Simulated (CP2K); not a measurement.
**AlSiH5O2 (SMILES O[SiH2][O][AlH2]) at PBE/DZVP-MOLOPT-SR-GTH (core potential)**

Aim: the vertical ionisation energy of AlSiH5O2 at PBE/DZVP-MOLOPT-SR-GTH (core potential), from 2 runs. 

Program for the calculation: CP2K 2026.2.

**1. The system as given**

The species is AlSiH5O2 (9 atoms), meant as a singlet with charge 0. SMILES: `O[SiH2][O][AlH2]`. The coordinates come from a PBE0-D4/def2-TZVP relaxation. This is one conformer, not always the lowest.

Bond lengths: O1–Si2 1.642 Å, Si2–O3 1.619 Å, O3–Al4 1.683 Å, O1–H5 0.958 Å, Si2–H6 1.480 Å, Si2–H7 1.487 Å, Al4–H8 1.580 Å, Al4–H9 1.579 Å. Some angles: O1–Si2–O3 112.5°, Si2–O3–Al4 173.6°, O1–Si2–H6 104.7°, O1–Si2–H7 110.2°, O3–Si2–H6 110.1°, O3–Si2–H7 107.6°, Si2–O1–H5 117.9°, O3–Al4–H8 117.8°, O3–Al4–H9 118.1°, H6–Si2–H7 111.8°.

**2. A single-point energy at PBE/DZVP-MOLOPT-SR-GTH (core potential)**

File qs.inp:

```
&GLOBAL
    PROJECT_NAME qs
    RUN_TYPE ENERGY
    PRINT_LEVEL MEDIUM
&END GLOBAL

&FORCE_EVAL
    METHOD QS
    &DFT
        BASIS_SET_FILE_NAME BASIS_MOLOPT
        POTENTIAL_FILE_NAME GTH_POTENTIALS
        CHARGE 0
        MULTIPLICITY 1
        &QS
            METHOD GPW
            EPS_DEFAULT 1.0E-10
        &END QS
        &MGRID
            CUTOFF 400
            REL_CUTOFF 50
            NGRIDS 4
        &END MGRID
        &POISSON
            PERIODIC NONE
            POISSON_SOLVER MULTIPOLE
        &END POISSON
        &SCF
            SCF_GUESS ATOMIC
            EPS_SCF 1.0E-06
            MAX_SCF 150
            ADDED_MOS 3
            &DIAGONALIZATION
                ALGORITHM STANDARD
            &END DIAGONALIZATION
            &MIXING
                METHOD BROYDEN_MIXING
                ALPHA 0.2
                NBUFFER 8
            &END MIXING
        &END SCF
        &XC
            &XC_FUNCTIONAL PBE
            &END XC_FUNCTIONAL
        &END XC
        &PRINT
            &MOMENTS
                PERIODIC F
                REFERENCE COM
                MAX_MOMENT 1
            &END MOMENTS
            &MO ON
                ENERGIES T
                OCCUPATION_NUMBERS T
                NDIGITS 6
                &EACH
                    QS_SCF 0
                &END EACH
                ADD_LAST NUMERIC
            &END MO
            &HIRSHFELD OFF
            &END HIRSHFELD
        &END PRINT
    &END DFT
    &SUBSYS
        &CELL
            ABC [angstrom] 10.4 11.7 9.5
            PERIODIC NONE
        &END CELL
        &COORD
            O      4.442500     8.180000     3.493800
            Si     5.410600     7.547300     4.658900
            O      5.488400     5.931700     4.589700
            Al     5.563300     4.270100     4.331400
            H      3.496800     8.056400     3.581100
            H      6.743700     8.133400     4.397000
            H      4.900300     7.915500     6.006200
            H      4.278100     3.554900     3.755200
            H      6.903200     3.520000     4.697400
        &END COORD
        &KIND O
            BASIS_SET DZVP-MOLOPT-SR-GTH-q6
            POTENTIAL GTH-PBE-q6
        &END KIND
        &KIND Si
            BASIS_SET DZVP-MOLOPT-SR-GTH-q4
            POTENTIAL GTH-PBE-q4
        &END KIND
        &KIND Al
            BASIS_SET DZVP-MOLOPT-SR-GTH-q3
            POTENTIAL GTH-PBE-q3
        &END KIND
        &KIND H
            BASIS_SET DZVP-MOLOPT-SR-GTH-q1
            POTENTIAL GTH-PBE-q1
        &END KIND
    &END SUBSYS
&END FORCE_EVAL
```

On the command line:

```console
$ OMP_NUM_THREADS=1 cp2k.psmp -i qs.inp > qs.out 2>&1
```

What it wrote:

```text
CP2K| version string:                                       CP2K version 2026.2
[...]
 GLOBAL| Method name                                                        CP2K
[...]
 GLOBAL| Run type                                                         ENERGY
[...]
 DFT| Spin restricted Kohn-Sham (RKS) calculation                            RKS
 DFT| Multiplicity                                                             1
[...]
 DFT| Charge                                                                   0
[...]
 FUNCTIONAL| PBE:
 QS| Method:                                                                 GPW
[...]
 QS| Density cutoff [a.u.]:                                                200.0
[...]
 QS| Relative density cutoff [a.u.]:                                        25.0
[...]
                             - Atoms:                                          9
[...]
                             - Spherical basis functions:                     77
[...]
 Number of electrons:                                                         24
[...]
     1 NoMix/Diag. 0.20E+00    1.2     1.23438311       -40.3006520927 -4.03E+01
[...]
    23 Broy./Diag. 0.20E+00    1.5     0.00000087       -41.0667561562  1.05E-05
  *** SCF run converged in    23 steps ***
[...]
  Overlap energy of the core charge distribution:               0.00000007342367
  Self energy of the core charge distribution:               -106.00467221596328
  Core Hamiltonian energy:                                     29.94298618963592
  Hartree energy:                                              45.86020782611828
  Exchange-correlation energy:                                -10.86527802937504
  Total energy:                                               -41.06675615616044
[...]
                     Mulliken Population Analysis
 #  Atom  Element  Kind  Atomic population                           Net charge
       1     O        1          6.377875                             -0.377875
       2     Si       2          3.684347                              0.315653
       3     O        1          6.492655                             -0.492655
       4     Al       3          2.839499                              0.160501
       5     H        4          0.853180                              0.146820
       6     H        4          0.946615                              0.053385
       7     H        4          0.950238                              0.049762
       8     H        4          0.928006                              0.071994
       9     H        4          0.927585                              0.072415
 # Total charge                             24.000000                 -0.000000
[...]
  Dipole moment [Debye]
    X= -0.9777550E+00 Y= -0.1070322E+01 Z=  0.4468484E+00  Total=      1.5169929
 ENERGY| Total FORCE_EVAL ( QS ) energy [hartree]            -41.066756156160437
[...]
```

Run time: 34 s. Hardware: 1 thread of Arm Neoverse V2, shared host; peak memory 1.5 GiB.

**3. The doublet cation**

File molecule.xyz:

```xyz
9

O     -0.795100     1.829400    -0.898200
Si     0.173000     1.196700     0.266900
O      0.250800    -0.418900     0.197700
Al     0.325700    -2.080500    -0.060600
H     -1.740800     1.705800    -0.810900
H      1.506100     1.782800     0.005000
H     -0.337300     1.564900     1.614200
H     -0.959500    -2.795700    -0.636800
H      1.665600    -2.830600     0.305400
```

File mol.inp:

```
&GLOBAL
   PROJECT mol
   RUN_TYPE ENERGY
   PRINT_LEVEL MEDIUM
&END GLOBAL

&FORCE_EVAL
   METHOD QUICKSTEP
   &DFT
      BASIS_SET_FILE_NAME BASIS_MOLOPT
      POTENTIAL_FILE_NAME GTH_POTENTIALS
      CHARGE 1
      MULTIPLICITY 2
      UKS T
      &QS
         METHOD GPW
         EPS_DEFAULT 1.0E-10
      &END QS
      &MGRID
         CUTOFF 400
         REL_CUTOFF 50
         NGRIDS 4
      &END MGRID
      &POISSON
         PERIODIC NONE
         POISSON_SOLVER MULTIPOLE
      &END POISSON
      &SCF
         SCF_GUESS ATOMIC
         EPS_SCF 1.0E-06
         MAX_SCF 50
         &OT
            MINIMIZER DIIS
            PRECONDITIONER FULL_ALL
         &END OT
         &OUTER_SCF
            EPS_SCF 1.0E-06
            MAX_SCF 5
         &END OUTER_SCF
      &END SCF
      &XC
         &XC_FUNCTIONAL PBE
         &END XC_FUNCTIONAL
      &END XC
      &PRINT
         &MOMENTS
            PERIODIC F
            REFERENCE COM
            MAX_MOMENT 1
         &END MOMENTS
         &MO_CUBES
            NLUMO 5
            NHOMO -1
            WRITE_CUBE F
         &END MO_CUBES
         &HIRSHFELD OFF
         &END HIRSHFELD
      &END PRINT
   &END DFT
   &SUBSYS
      &CELL
         ABC 10.4 11.7 9.5
         PERIODIC NONE
      &END CELL
      &TOPOLOGY
         COORD_FILE_NAME molecule.xyz
         COORD_FILE_FORMAT XYZ
         &CENTER_COORDINATES
         &END CENTER_COORDINATES
      &END TOPOLOGY
      &KIND O
         BASIS_SET DZVP-MOLOPT-SR-GTH-q6
         POTENTIAL GTH-PBE-q6
      &END KIND
      &KIND Si
         BASIS_SET DZVP-MOLOPT-SR-GTH-q4
         POTENTIAL GTH-PBE-q4
      &END KIND
      &KIND Al
         BASIS_SET DZVP-MOLOPT-SR-GTH-q3
         POTENTIAL GTH-PBE-q3
      &END KIND
      &KIND H
         BASIS_SET DZVP-MOLOPT-SR-GTH-q1
         POTENTIAL GTH-PBE-q1
      &END KIND
   &END SUBSYS
&END FORCE_EVAL
```

On the command line:

```console
$ OMP_NUM_THREADS=1 cp2k.psmp -i mol.inp -o mol.out
```

What it wrote (excerpt; [...] marks lines left out):

```text
CP2K| version string:                                       CP2K version 2026.2
[...]
 GLOBAL| Method name                                                        CP2K
[...]
 GLOBAL| Run type                                                         ENERGY
[...]
 DFT| Spin unrestricted (spin-polarized) Kohn-Sham calculation               UKS
 DFT| Multiplicity                                                             2
[...]
 DFT| Charge                                                                   1
[...]
 FUNCTIONAL| PBE:
 QS| Method:                                                                 GPW
[...]
 QS| Density cutoff [a.u.]:                                                200.0
[...]
 QS| Relative density cutoff [a.u.]:                                        25.0
[...]
                             - Atoms:                                          9
[...]
                             - Spherical basis functions:                     77
[...]
 Number of electrons:                                                         12
[...]
     1 OT DIIS     0.15E+00    2.0     0.13273110       -37.5567125108 -3.76E+01
[...]
     5 OT DIIS     0.15E+00    2.2     0.00000072       -40.7123706649 -5.11E-10
  *** SCF run converged in     5 steps ***
[...]
  Overlap energy of the core charge distribution:               0.00000007342367
  Self energy of the core charge distribution:               -106.00467221596328
  Core Hamiltonian energy:                                     29.63309634564843
  Hartree energy:                                              46.19129533533696
  Exchange-correlation energy:                                -10.53209020333430
  Total energy:                                               -40.71237066488851
[...]
                     Mulliken Population Analysis
 #  Atom  Element  Kind  Atomic population (alpha,beta) Net charge  Spin moment
       1     O        1         3.203032     3.066839    -0.269871     0.136193
       2     Si       2         1.762713     1.710061     0.527227     0.052652
       3     O        1         3.315420     3.115336    -0.430756     0.200084
       4     Al       3         1.270507     1.174773     0.554720     0.095735
[...]
  Dipole moment [Debye]
    X= -0.2817720E+00 Y= -0.3478861E+01 Z=  0.9684455E+00  Total=      3.6221201
[...]
 HOMO - LUMO gap [eV] :    0.260582
 ENERGY| Total FORCE_EVAL ( QS ) energy [hartree]            -40.712370664888510
[...]
```

Wall time 2.1 min (1 thread of Arm Neoverse V2, shared host); peak memory 1.1 GiB.

**4. Summary of results**

At PBE/DZVP-MOLOPT-SR-GTH (core potential):

```
                                          quantity         value
                    singlet AlSiH5O2: total energy  -41.06676 Eh
                   singlet AlSiH5O2: dipole moment        1.52 D
                     singlet AlSiH5O2: HOMO energy      -6.88 eV
                     singlet AlSiH5O2: LUMO energy      -1.78 eV
                   singlet AlSiH5O2: HOMO–LUMO gap       5.10 eV
                      doublet cation: total energy  -40.71237 Eh
doublet cation: HOMO energy (highest over α and β)     -12.64 eV
 doublet cation: LUMO energy (lowest over α and β)     -12.38 eV
                              doublet cation: ⟨S²⟩         0.754
vertical ionisation energy (to the doublet cation)      9.643 eV
```

What this shows: The vertical ionisation energy comes to 9.64 eV (930 kJ/mol). The negative HOMO energy of the first species, 6.88 eV, lies 2.76 eV below that difference.
